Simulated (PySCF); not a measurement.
# CH₄B₂F₂O₂: core binding energies at several levels of theory

Aim: compute the core binding energies of CH₄B₂F₂O₂ (`OB(O)CB(F)F`) at several levels, and see how far they spread and what each costs.

The runs use PySCF 2.14.0, with density-fitted response routines of our own; the level of theory stands in each step. All values are computed, except where a source is named. Atoms are numbered from 0 throughout.

### 1 The molecule as given

11 atoms, charge 0, multiplicity 1; geometry from: GFN2-xTB. The atoms were then displaced at random by about 0.01 Å, so the start is not that level's minimum.

Bonds of the start (Å): O0–B1 1.34, B1–O2 1.35, B1–C3 1.64, C3–B4 1.53, B4–F5 1.33, B4–F6 1.32, O0–H7 0.98, O2–H8 0.94, C3–H9 1.10, C3–H10 1.08.

### 2 Geometry optimisation at PBE0-D3(BJ)/def2-SVP

The job: settings as JSON, then the geometry in Å.

```
{"job": {"xc": "PBE0", "basis": "def2-SVP", "d3": "d3bj", "grid": 1, "shake": 0.01, "kind": "geom"}, "charge": 0, "multiplicity": 1}
O     -1.236050    -0.057980    -1.359410
B     -0.843130    -0.040450    -0.082540
O     -1.520680     0.546110     0.931390
C      0.580320    -0.778810     0.251070
B      1.733360     0.219790     0.109740
F      2.159960     0.991000     1.110880
F      2.397010     0.436340    -1.009190
H     -2.058980     0.426110    -1.578200
H     -2.322230     1.010460     0.765510
H      0.488240    -1.169760     1.279080
H      0.660300    -1.608640    -0.433990
```

Command:

```
> OMP_NUM_THREADS=1 python probes_run.py task.json out
```

The driver reads the jobs from task.json and runs them one after another.

What it wrote:

```text
step   0  E = -439.80933424  max force = 0.030608
step   1  E = -439.81249905  max force = 0.008194
step   2  E = -439.81334853  max force = 0.002729
step   3  E = -439.81356907  max force = 0.003540
step   4  E = -439.81365955  max force = 0.001495
step   5  E = -439.81367499  max force = 0.000625
step   6  E = -439.81368464  max force = 0.000360
optimisation converged
```

Wall time 36 s (1 thread of Arm Neoverse V1, shared host); peak memory 0.51 GiB.

Step by step:

| step | energy from step 0 (eV) | largest force component (eV/Å) |
| --- | --- | --- |
| 0 | 0.0000 | 1.5739 |
| 1 | -0.0861 | 0.4214 |
| 2 | -0.1092 | 0.1403 |
| 3 | -0.1152 | 0.1820 |
| 4 | -0.1177 | 0.0769 |
| 5 | -0.1181 | 0.0321 |
| 6 | -0.1184 | 0.0185 |

Distances of close pairs at the start and the end, largest changes first:

| bond | before (Å) | after (Å) | change (Å) |
| --- | --- | --- | --- |
| B1–C3 | 1.638 | 1.578 | -0.059 |
| O0–B1 | 1.336 | 1.364 | +0.028 |
| O2–H8 | 0.941 | 0.962 | +0.021 |
| C3–H10 | 1.079 | 1.099 | +0.020 |
| C3–B4 | 1.532 | 1.552 | +0.020 |
| O0–H7 | 0.980 | 0.962 | -0.018 |
| B1–O2 | 1.353 | 1.364 | +0.011 |
| B4–F5 | 1.334 | 1.325 | -0.009 |

The end geometry stands in the next job.

| at the end point | value |
| --- | --- |
| rotational constants (GHz, main isotopes) | 4.061, 1.675, 1.353 |
| dipole moment (D) | 3.67 |

### 3 X-ray photoelectron lines: SCAN, X2C

The job: settings as JSON, then the geometry in Å.

```
{"job": {"kind": "xps"}, "charge": 0, "multiplicity": 1}
O     -1.157882     0.129073    -1.452402
B     -0.796713     0.074057    -0.138032
O     -1.384964     0.810812     0.847616
C      0.394298    -0.880026     0.265309
B      1.700515    -0.042723     0.260996
F      2.158983     0.568363     1.343145
F      2.410483     0.141002    -0.841598
H     -1.865440     0.745715    -1.662104
H     -2.089553     1.399793     0.561482
H      0.208700    -1.278928     1.272526
H      0.464732    -1.688783    -0.476012
```

Level: delta-SCF UKS SCAN, pcX-2 on the ionised atom, pcseg-1 elsewhere, spin-free X2C.

What it wrote:

```text
ground state, core basis on atom 0 (O), 149 functions
  cycle   1  E = -440.49401777  |g| = 1.12e+00
  cycle   2  E = -440.15036008  |g| = 1.79e+00
  cycle   3  E = -440.71168649  |g| = 1.70e-01
  cycle   4  E = -440.71738588  |g| = 5.18e-02
  cycle   5  E = -440.71784222  |g| = 2.44e-02
  cycle   6  E = -440.71794021  |g| = 7.61e-03
  cycle   7  E = -440.71795269  |g| = 1.93e-03
  cycle   8  E = -440.71795204  |g| = 7.54e-04
  cycle   9  E = -440.71795330  |g| = 1.41e-04
  E(ground) = -440.71752307 Eh
hole in O 1s of atom 0
  cycle   1  E = -420.08950519  |g| = 2.22e+00
  cycle   2  E = -419.70799344  |g| = 2.15e+00
  cycle   3  E = -420.80351147  |g| = 5.02e-01
  cycle   4  E = -420.81571974  |g| = 4.37e-01
  cycle   5  E = -420.88732429  |g| = 5.45e-02
  cycle   6  E = -420.88827574  |g| = 2.49e-02
  cycle   7  E = -420.88860114  |g| = 4.52e-03
  cycle   8  E = -420.88860874  |g| = 3.06e-03
  cycle   9  E = -420.88861307  |g| = 1.01e-03
  cycle  10  E = -420.88861217  |g| = 2.49e-04
  E(ion) = -420.88930340 Eh   <S^2> = 0.7611   hole on atom = 1.000   binding energy = 539.553 eV
ground state, core basis on atom 1 (B), 149 functions
  cycle   1  E = -440.68627028  |g| = 8.59e-02
  cycle   2  E = -440.68441581  |g| = 1.25e-01
  cycle   3  E = -440.68726914  |g| = 1.81e-02
  cycle   4  E = -440.68730580  |g| = 1.14e-02
  cycle   5  E = -440.68733191  |g| = 2.27e-03
  cycle   6  E = -440.68733218  |g| = 3.17e-04
  E(ground) = -440.69070374 Eh
hole in B 1s of atom 1
  cycle   1  E = -433.03352707  |g| = 1.18e+00
  cycle   2  E = -431.48065738  |g| = 1.93e+00
  cycle   3  E = -433.28287446  |g| = 5.92e-01
  cycle   4  E = -433.39517012  |g| = 2.55e-01
  cycle   5  E = -433.41518016  |g| = 9.98e-02
  cycle   6  E = -433.41889630  |g| = 2.74e-02
  cycle   7  E = -433.41910223  |g| = 1.67e-02
  cycle   8  E = -433.41918542  |g| = 8.52e-03
  cycle   9  E = -433.41921453  |g| = 2.79e-03
  cycle  10  E = -433.41921849  |g| = 1.69e-03
  cycle  11  E = -433.41921990  |g| = 6.01e-04
  cycle  12  E = -433.41921994  |g| = 2.38e-04
  E(ion) = -433.42237684 Eh   <S^2> = 0.7704   hole on atom = 1.000   binding energy = 197.781 eV
ground state, core basis on atom 3 (C), 149 functions
  cycle   1  E = -440.68754592  |g| = 5.68e-02
  cycle   2  E = -440.68752966  |g| = 1.53e-02
  cycle   3  E = -440.68752219  |g| = 1.64e-02
  cycle   4  E = -440.68758785  |g| = 1.60e-03
  cycle   5  E = -440.68758534  |g| = 3.48e-04
  E(ground) = -440.69013963 Eh
hole in C 1s of atom 3
  cycle   1  E = -429.46941105  |g| = 1.51e+00
  cycle   2  E = -428.98875677  |g| = 1.69e+00
  cycle   3  E = -429.97399251  |g| = 3.77e-01
  cycle   4  E = -430.00439633  |g| = 2.51e-01
  cycle   5  E = -430.02434687  |g| = 3.44e-02
  cycle   6  E = -430.02468339  |g| = 7.58e-03
  cycle   7  E = -430.02469208  |g| = 7.13e-03
  cycle   8  E = -430.02470983  |g| = 1.56e-03
  cycle   9  E = -430.02471149  |g| = 5.87e-04
  cycle  10  E = -430.02471153  |g| = 5.93e-04
  cycle  11  E = -430.02471209  |g| = 1.08e-04
  E(ion) = -430.02508658 Eh   <S^2> = 0.7646   hole on atom = 1.000   binding energy = 290.211 eV
ground state, core basis on atom 4 (B), 149 functions
  cycle   1  E = -440.69069968  |g| = 5.93e-02
  cycle   2  E = -440.69037722  |g| = 6.18e-02
  cycle   3  E = -440.69098408  |g| = 1.96e-02
  cycle   4  E = -440.69104001  |g| = 4.68e-03
  cycle   5  E = -440.69104611  |g| = 6.37e-04
  cycle   6  E = -440.69104450  |g| = 2.61e-04
  E(ground) = -440.69450191 Eh
hole in B 1s of atom 4
  cycle   1  E = -432.99432631  |g| = 1.17e+00
  cycle   2  E = -430.89472866  |g| = 2.02e+00
  cycle   3  E = -433.13954597  |g| = 7.15e-01
  cycle   4  E = -433.33586317  |g| = 2.51e-01
  cycle   5  E = -433.36135387  |g| = 1.23e-01
  cycle   6  E = -433.36672323  |g| = 3.64e-02
  cycle   7  E = -433.36725183  |g| = 1.05e-02
  cycle   8  E = -433.36726960  |g| = 8.83e-03
  cycle   9  E = -433.36729720  |g| = 2.99e-03
  cycle  10  E = -433.36730180  |g| = 1.11e-03
  cycle  11  E = -433.36730119  |g| = 8.20e-04
  cycle  12  E = -433.36730121  |g| = 3.12e-04
  E(ion) = -433.37335144 Eh   <S^2> = 0.7714   hole on atom = 1.000   binding energy = 199.219 eV
ground state, core basis on atom 5 (F), 149 functions
  cycle   1  E = -440.73238959  |g| = 1.24e-01
  cycle   2  E = -440.73154925  |g| = 9.55e-02
  cycle   3  E = -440.73214727  |g| = 6.73e-02
  cycle   4  E = -440.73274735  |g| = 4.47e-03
  cycle   5  E = -440.73275001  |g| = 9.91e-04
  cycle   6  E = -440.73275020  |g| = 2.70e-04
  E(ground) = -440.73777931 Eh
hole in F 1s of atom 5
  cycle   1  E = -414.37590902  |g| = 2.58e+00
  cycle   2  E = -414.35674493  |g| = 2.10e+00
  cycle   3  E = -415.19922571  |g| = 4.08e-01
  cycle   4  E = -415.20479414  |g| = 3.74e-01
  cycle   5  E = -415.25109858  |g| = 4.92e-02
  cycle   6  E = -415.25170813  |g| = 2.80e-02
  cycle   7  E = -415.25211832  |g| = 3.78e-03
  cycle   8  E = -415.25211935  |g| = 3.12e-03
  cycle   9  E = -415.25212266  |g| = 7.19e-04
  cycle  10  E = -415.25212340  |g| = 3.57e-04
  E(ion) = -415.26392373 Eh   <S^2> = 0.7564   hole on atom = 1.000   binding energy = 693.179 eV
```

Run time: 34 s. Hardware: 1 thread of Arm Neoverse V1, shared host; peak memory 0.53 GiB.

The holes in one table. −ε is the ground-state orbital energy:

| hole | stands for | environment | ΔSCF (eV) | −ε (eV) | ⟨S²⟩ |
| --- | --- | --- | --- | --- | --- |
| O1s on O0 | O0, O2 | oxygen bonded to B, H | 539.55 | 517.3 | 0.761 |
| B1s on B1 | B1 | boron bonded to C, 2 O | 197.78 | 181.3 | 0.770 |
| C1s on C3 | C3 | sp3 CH2 bonded to 2 B | 290.21 | 272.9 | 0.765 |
| B1s on B4 | B4 | boron bonded to C, 2 F | 199.22 | 182.5 | 0.771 |
| F1s on F5 | F5, F6 | fluorine bonded to B | 693.18 | 666.8 | 0.756 |

Each hole run stands for the others of its class of like atoms.

### 4 Core-electron binding energies: B3LYP, X2C

The job, as its differences from that of step 3:

```diff
@@ -1,2 +1,2 @@
-{"job": {"kind": "xps"}, "charge": 0, "multiplicity": 1}
+{"job": {"kind": "xps", "xc": "B3LYP"}, "charge": 0, "multiplicity": 1}
 O     -1.157882     0.129073    -1.452402
```

Level: delta-SCF UKS B3LYP, pcX-2 on the ionised atom, pcseg-1 elsewhere, spin-free X2C.

What it wrote:

```text
ground state, core basis on atom 0 (O), 149 functions
  cycle   1  E = -440.66183465  |g| = 1.09e+00
  cycle   2  E = -440.41451103  |g| = 1.62e+00
  cycle   3  E = -440.86932066  |g| = 1.10e-01
  cycle   4  E = -440.87156707  |g| = 4.44e-02
  cycle   5  E = -440.87196811  |g| = 1.27e-02
  cycle   6  E = -440.87199387  |g| = 4.23e-03
  cycle   7  E = -440.87199634  |g| = 3.80e-04
  E(ground) = -440.87206827 Eh
hole in O 1s of atom 0
  cycle   1  E = -420.25617715  |g| = 2.23e+00
  cycle   2  E = -420.00635649  |g| = 2.09e+00
  cycle   3  E = -421.00462672  |g| = 3.78e-01
  cycle   4  E = -421.01452874  |g| = 3.09e-01
  cycle   5  E = -421.04976331  |g| = 2.78e-02
  cycle   6  E = -421.05001067  |g| = 1.07e-02
  cycle   7  E = -421.05006727  |g| = 2.16e-03
  cycle   8  E = -421.05006838  |g| = 1.08e-03
  cycle   9  E = -421.05006955  |g| = 4.14e-04
  E(ion) = -421.05015804 Eh   <S^2> = 0.7564   hole on atom = 1.000   binding energy = 539.382 eV
ground state, core basis on atom 1 (B), 149 functions
  cycle   1  E = -440.84388265  |g| = 4.69e-02
  cycle   2  E = -440.84363102  |g| = 5.23e-02
  cycle   3  E = -440.84410531  |g| = 1.28e-02
  cycle   4  E = -440.84412969  |g| = 4.90e-03
  cycle   5  E = -440.84413549  |g| = 9.44e-04
  cycle   6  E = -440.84413594  |g| = 1.25e-04
  E(ground) = -440.84431569 Eh
hole in B 1s of atom 1
  cycle   1  E = -433.17153913  |g| = 1.18e+00
  cycle   2  E = -432.60082653  |g| = 1.51e+00
  cycle   3  E = -433.50825332  |g| = 3.53e-01
  cycle   4  E = -433.55482193  |g| = 1.48e-01
  cycle   5  E = -433.56170848  |g| = 3.84e-02
  cycle   6  E = -433.56229570  |g| = 1.39e-02
  cycle   7  E = -433.56238755  |g| = 2.55e-03
  cycle   8  E = -433.56239206  |g| = 1.33e-03
  cycle   9  E = -433.56239260  |g| = 1.03e-03
  cycle  10  E = -433.56239252  |g| = 2.66e-04
  E(ion) = -433.56257590 Eh   <S^2> = 0.7593   hole on atom = 1.000   binding energy = 198.146 eV
ground state, core basis on atom 3 (C), 149 functions
  cycle   1  E = -440.84289942  |g| = 4.25e-02
  cycle   2  E = -440.84287545  |g| = 1.85e-02
  cycle   3  E = -440.84289328  |g| = 1.66e-02
  cycle   4  E = -440.84294950  |g| = 1.92e-03
  cycle   5  E = -440.84295099  |g| = 1.34e-04
  E(ground) = -440.84304610 Eh
hole in C 1s of atom 3
  cycle   1  E = -429.62786272  |g| = 1.52e+00
  cycle   2  E = -429.25933704  |g| = 1.63e+00
  cycle   3  E = -430.14433917  |g| = 2.93e-01
  cycle   4  E = -430.16627356  |g| = 1.73e-01
  cycle   5  E = -430.17589768  |g| = 1.91e-02
  cycle   6  E = -430.17603969  |g| = 2.85e-03
  cycle   7  E = -430.17604499  |g| = 1.25e-03
  cycle   8  E = -430.17604633  |g| = 9.08e-04
  cycle   9  E = -430.17604617  |g| = 3.40e-04
  E(ion) = -430.17613421 Eh   <S^2> = 0.7585   hole on atom = 1.000   binding energy = 290.261 eV
ground state, core basis on atom 4 (B), 149 functions
  cycle   1  E = -440.84770686  |g| = 3.91e-02
  cycle   2  E = -440.84769800  |g| = 2.77e-02
  cycle   3  E = -440.84780792  |g| = 1.30e-02
  cycle   4  E = -440.84783259  |g| = 2.70e-03
  cycle   5  E = -440.84783515  |g| = 3.89e-04
  E(ground) = -440.84777932 Eh
hole in B 1s of atom 4
  cycle   1  E = -433.13656893  |g| = 1.17e+00
  cycle   2  E = -431.18817647  |g| = 1.93e+00
  cycle   3  E = -433.29566003  |g| = 7.04e-01
  cycle   4  E = -433.48089996  |g| = 2.40e-01
  cycle   5  E = -433.50721903  |g| = 1.06e-01
  cycle   6  E = -433.51136708  |g| = 3.10e-02
  cycle   7  E = -433.51172930  |g| = 8.48e-03
  cycle   8  E = -433.51174939  |g| = 4.16e-03
  cycle   9  E = -433.51175705  |g| = 1.14e-03
  cycle  10  E = -433.51175873  |g| = 5.50e-04
  cycle  11  E = -433.51175853  |g| = 2.84e-04
  E(ion) = -433.51168550 Eh   <S^2> = 0.7597   hole on atom = 1.000   binding energy = 199.625 eV
ground state, core basis on atom 5 (F), 149 functions
  cycle   1  E = -440.89403812  |g| = 8.59e-02
  cycle   2  E = -440.89377748  |g| = 5.77e-02
  cycle   3  E = -440.89402684  |g| = 3.96e-02
  cycle   4  E = -440.89424581  |g| = 2.77e-03
  cycle   5  E = -440.89424850  |g| = 4.61e-04
  E(ground) = -440.89433375 Eh
hole in F 1s of atom 5
  cycle   1  E = -414.54633049  |g| = 2.60e+00
  cycle   2  E = -414.62021916  |g| = 2.06e+00
  cycle   3  E = -415.40187962  |g| = 3.16e-01
  cycle   4  E = -415.40718255  |g| = 2.62e-01
  cycle   5  E = -415.42972510  |g| = 2.43e-02
  cycle   6  E = -415.42990299  |g| = 1.16e-02
  cycle   7  E = -415.42996985  |g| = 1.74e-03
  cycle   8  E = -415.42997046  |g| = 1.00e-03
  cycle   9  E = -415.42997066  |g| = 2.65e-04
  E(ion) = -415.43011831 Eh   <S^2> = 0.7543   hole on atom = 1.000   binding energy = 692.917 eV
```

It took 41 s on 1 thread of Arm Neoverse V1, shared host; peak memory 0.57 GiB.

The holes in one table. −ε is the ground-state orbital energy:

| hole | stands for | environment | ΔSCF (eV) | −ε (eV) | ⟨S²⟩ |
| --- | --- | --- | --- | --- | --- |
| O1s on O0 | O0, O2 | oxygen bonded to B, H | 539.38 | 521.6 | 0.756 |
| B1s on B1 | B1 | boron bonded to C, 2 O | 198.15 | 185.1 | 0.759 |
| C1s on C3 | C3 | sp3 CH2 bonded to 2 B | 290.26 | 276.3 | 0.758 |
| B1s on B4 | B4 | boron bonded to C, 2 F | 199.63 | 186.1 | 0.760 |
| F1s on F5 | F5, F6 | fluorine bonded to B | 692.92 | 672.3 | 0.754 |

Each hole run stands for the others of its class of like atoms.

### 5 Core-electron binding energies: PBE0, X2C

The job, as its differences from that of step 4:

```diff
@@ -1,2 +1,2 @@
-{"job": {"kind": "xps", "xc": "B3LYP"}, "charge": 0, "multiplicity": 1}
+{"job": {"kind": "xps", "xc": "PBE0"}, "charge": 0, "multiplicity": 1}
 O     -1.157882     0.129073    -1.452402
```

Method: delta-SCF UKS PBE0, pcX-2 on the ionised atom, pcseg-1 elsewhere, spin-free X2C.

What it wrote:

```text
ground state, core basis on atom 0 (O), 149 functions
  cycle   1  E = -440.21572615  |g| = 9.87e-01
  cycle   2  E = -440.07409405  |g| = 1.36e+00
  cycle   3  E = -440.38896390  |g| = 8.81e-02
  cycle   4  E = -440.39039406  |g| = 3.48e-02
  cycle   5  E = -440.39064834  |g| = 9.20e-03
  cycle   6  E = -440.39065972  |g| = 3.60e-03
  cycle   7  E = -440.39066292  |g| = 3.36e-04
  E(ground) = -440.39073659 Eh
hole in O 1s of atom 0
  cycle   1  E = -419.79133259  |g| = 2.23e+00
  cycle   2  E = -419.66049469  |g| = 1.97e+00
  cycle   3  E = -420.55152578  |g| = 3.40e-01
  cycle   4  E = -420.56386511  |g| = 2.54e-01
  cycle   5  E = -420.58770110  |g| = 2.30e-02
  cycle   6  E = -420.58787441  |g| = 8.07e-03
  cycle   7  E = -420.58790670  |g| = 1.96e-03
  cycle   8  E = -420.58790799  |g| = 9.48e-04
  cycle   9  E = -420.58790880  |g| = 4.27e-04
  E(ion) = -420.58797305 Eh   <S^2> = 0.7575   hole on atom = 1.000   binding energy = 538.861 eV
ground state, core basis on atom 1 (B), 149 functions
  cycle   1  E = -440.36204132  |g| = 6.22e-02
  cycle   2  E = -440.36168884  |g| = 6.29e-02
  cycle   3  E = -440.36236080  |g| = 1.64e-02
  cycle   4  E = -440.36240403  |g| = 5.08e-03
  cycle   5  E = -440.36240825  |g| = 7.68e-04
  cycle   6  E = -440.36240873  |g| = 8.46e-05
  E(ground) = -440.36255405 Eh
hole in B 1s of atom 1
  cycle   1  E = -432.71662523  |g| = 1.18e+00
  cycle   2  E = -432.32270610  |g| = 1.37e+00
  cycle   3  E = -433.05640316  |g| = 3.41e-01
  cycle   4  E = -433.09967302  |g| = 1.31e-01
  cycle   5  E = -433.10542801  |g| = 2.96e-02
  cycle   6  E = -433.10580392  |g| = 1.05e-02
  cycle   7  E = -433.10585974  |g| = 2.35e-03
  cycle   8  E = -433.10586503  |g| = 1.38e-03
  cycle   9  E = -433.10586612  |g| = 9.87e-04
  cycle  10  E = -433.10586648  |g| = 3.35e-04
  E(ion) = -433.10600675 Eh   <S^2> = 0.7643   hole on atom = 1.000   binding energy = 197.461 eV
ground state, core basis on atom 3 (C), 149 functions
  cycle   1  E = -440.36117728  |g| = 5.83e-02
  cycle   2  E = -440.36116156  |g| = 1.66e-02
  cycle   3  E = -440.36115124  |g| = 1.85e-02
  cycle   4  E = -440.36121830  |g| = 1.15e-03
  cycle   5  E = -440.36121668  |g| = 1.18e-04
  E(ground) = -440.36131856 Eh
hole in C 1s of atom 3
  cycle   1  E = -429.16477476  |g| = 1.52e+00
  cycle   2  E = -428.91479384  |g| = 1.51e+00
  cycle   3  E = -429.68401499  |g| = 2.75e-01
  cycle   4  E = -429.70504127  |g| = 1.48e-01
  cycle   5  E = -429.71213806  |g| = 1.64e-02
  cycle   6  E = -429.71224807  |g| = 2.69e-03
  cycle   7  E = -429.71225371  |g| = 1.32e-03
  cycle   8  E = -429.71225489  |g| = 8.80e-04
  cycle   9  E = -429.71225623  |g| = 3.04e-04
  E(ion) = -429.71234595 Eh   <S^2> = 0.7611   hole on atom = 1.000   binding energy = 289.773 eV
ground state, core basis on atom 4 (B), 149 functions
  cycle   1  E = -440.36598031  |g| = 5.02e-02
  cycle   2  E = -440.36599304  |g| = 2.53e-02
  cycle   3  E = -440.36607090  |g| = 1.59e-02
  cycle   4  E = -440.36611075  |g| = 2.57e-03
  cycle   5  E = -440.36611163  |g| = 3.43e-04
  E(ground) = -440.36605707 Eh
hole in B 1s of atom 4
  cycle   1  E = -432.68131732  |g| = 1.17e+00
  cycle   2  E = -430.83752358  |g| = 1.85e+00
  cycle   3  E = -432.84084146  |g| = 6.97e-01
  cycle   4  E = -433.02478259  |g| = 2.31e-01
  cycle   5  E = -433.05062225  |g| = 1.04e-01
  cycle   6  E = -433.05479851  |g| = 2.80e-02
  cycle   7  E = -433.05509123  |g| = 8.37e-03
  cycle   8  E = -433.05511364  |g| = 3.94e-03
  cycle   9  E = -433.05512144  |g| = 1.18e-03
  cycle  10  E = -433.05512244  |g| = 6.28e-04
  cycle  11  E = -433.05512339  |g| = 3.49e-04
  E(ion) = -433.05505025 Eh   <S^2> = 0.7650   hole on atom = 1.000   binding energy = 198.943 eV
ground state, core basis on atom 5 (F), 149 functions
  cycle   1  E = -440.41287655  |g| = 1.12e-01
  cycle   2  E = -440.41271008  |g| = 4.94e-02
  cycle   3  E = -440.41272946  |g| = 4.81e-02
  cycle   4  E = -440.41305602  |g| = 1.95e-03
  cycle   5  E = -440.41305803  |g| = 3.86e-04
  E(ground) = -440.41319128 Eh
hole in F 1s of atom 5
  cycle   1  E = -414.08446148  |g| = 2.59e+00
  cycle   2  E = -414.24941193  |g| = 1.95e+00
  cycle   3  E = -414.94930778  |g| = 2.83e-01
  cycle   4  E = -414.95559940  |g| = 2.17e-01
  cycle   5  E = -414.97120680  |g| = 1.96e-02
  cycle   6  E = -414.97132345  |g| = 9.04e-03
  cycle   7  E = -414.97136238  |g| = 1.45e-03
  cycle   8  E = -414.97136290  |g| = 8.79e-04
  cycle   9  E = -414.97136384  |g| = 2.59e-04
  E(ion) = -414.97153181 Eh   <S^2> = 0.7549   hole on atom = 1.000   binding energy = 692.303 eV
```

It took 40 s on 1 thread of Arm Neoverse V1, shared host; peak memory 0.56 GiB.

Binding energies by hole, beside the orbital energy of the ground state; the difference holds orbital relaxation and, for a density functional, its self-interaction error:

| hole | stands for | environment | ΔSCF (eV) | −ε (eV) | ⟨S²⟩ |
| --- | --- | --- | --- | --- | --- |
| O1s on O0 | O0, O2 | oxygen bonded to B, H | 538.86 | 523.7 | 0.758 |
| B1s on B1 | B1 | boron bonded to C, 2 O | 197.46 | 186.0 | 0.764 |
| C1s on C3 | C3 | sp3 CH2 bonded to 2 B | 289.77 | 277.7 | 0.761 |
| B1s on B4 | B4 | boron bonded to C, 2 F | 198.94 | 187.0 | 0.765 |
| F1s on F5 | F5, F6 | fluorine bonded to B | 692.30 | 674.6 | 0.755 |

Each hole run stands for the others of its class of like atoms.

(Part 1 of 3 ends here.)
